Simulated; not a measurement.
# Ta2P: which structure is lowest, part 3 of 3

Aim: relax 2 candidate structures of Ta2P by the same steps and rank them by energy.

DFT PBE, scalar-relativistic, plane waves, PAW.

### 9 Changing settings: ecutwfc 36.7 Ry

The input, input.yaml:

```yaml
crystal:
  lattice:
    - [0.0, 2.9704844498, 2.9704844498]
    - [2.9704844498, 0.0, 2.9704844498]
    - [2.9704844498, 2.9704844498, 0.0]
  atoms:
    - { symbol: Ta, position: [0.25, 0.25, 0.25] }
    - { symbol: Ta, position: [0.75, 0.75, 0.75] }
    - { symbol: P, position: [0.0, 0.0, 0.0] }
basis:
  ecutwfc: "36.7 Ry"
kpoints:
  mp_grid: { grid: [14, 14, 14] }
hamiltonian:
  xc: pbe
scf:
  occupations: { method: gaussian, width: 0.1 }
output:
  forces: true
  eigenvalues: true
  stress: true
```

On the command line:

```console
$ dft run input.yaml --threads 1 --pin off --max-ram 2560MiB --backend cpu --events-out ev --progress --plain --runs-dir out
```

The log of the run (excerpt; [...] marks lines left out):

```text
Warning: RAYON_NUM_THREADS=1 ignored (pool sized by the plan → 1); use --threads N
[...]
Pseudopotentials: kind: paw
Pseudopotential: Ta, paw, valence charge 13, recommended cutoff 420 eV (normal), Ta.paw
Pseudopotential: P, paw, valence charge 5, recommended cutoff 420 eV (normal), P.paw
Functional definition: PBE
[...]
Crystal: 3 atoms, lattice volume = 52.422 Å³
[...]
--- Stress (GPa, compression-positive) ---
        0.026515       0.000000      -0.000000
        0.000000       0.026515       0.000000
       -0.000000       0.000000       0.026515
  P = ⅓ Tr σ = 0.0265 GPa (0.265 kbar)
--- Band table (eV; the first three rows and the last of 104) ---
  k-point 0: bands = ["-51.5786", "-51.4829", "-18.3224", "-18.3224", "-18.3224", "-17.8768", "-17.8768", "-17.8768", "3.2534", "10.5807", "10.5807", "10.5807", "13.2125", "13.2125", "15.8682", "19.5179", "19.5179", "19.5179", "21.3480", "21.3480"]
[...]
```

It took 7.2 s on 1 thread of Arm Neoverse V1, shared host; peak memory 0.39 GiB.

```csv
run,ending,energy change,pressure (GPa),gap (eV),force (eV/Å),cycles,time
step 8,converged,0,0.0,0.00,0.00,-,14 s
variant,converged,-0.5 meV/atom,0.0,0.00,0.00,6,7.2 s
```

Changing the cutoff leaves the energy as it was (-0.5 meV/atom).

### 10 What came out

What follows sums up all 3 parts.

Formation energies count from the elements, computed with the same settings in runs not shown here.

```
candidate                           start  space group at the end  atoms  volume (Å³/atom)  energy above the lowest (meV/atom)  gap on the mesh (eV)  formation energy (eV/atom)
        B  fluorite type (Fm-3m, No. 225)                   Fm-3m      3             17.47                                 0.0                  0.00                      -0.100
        A    TbCd2 type (P6/mmm, No. 191)                  P6/mmm      3             17.48                               737.9                  0.00                      +0.638
```

**Reading.** B (Fm-3m) is lowest, 738 meV/atom under A. Other structures, not tried here, may lie lower. With -0.10 eV/atom the lowest lies under the elements, which doesn't yet make it stable against other compounds of them. The runs treat Ta without spin-orbit coupling.
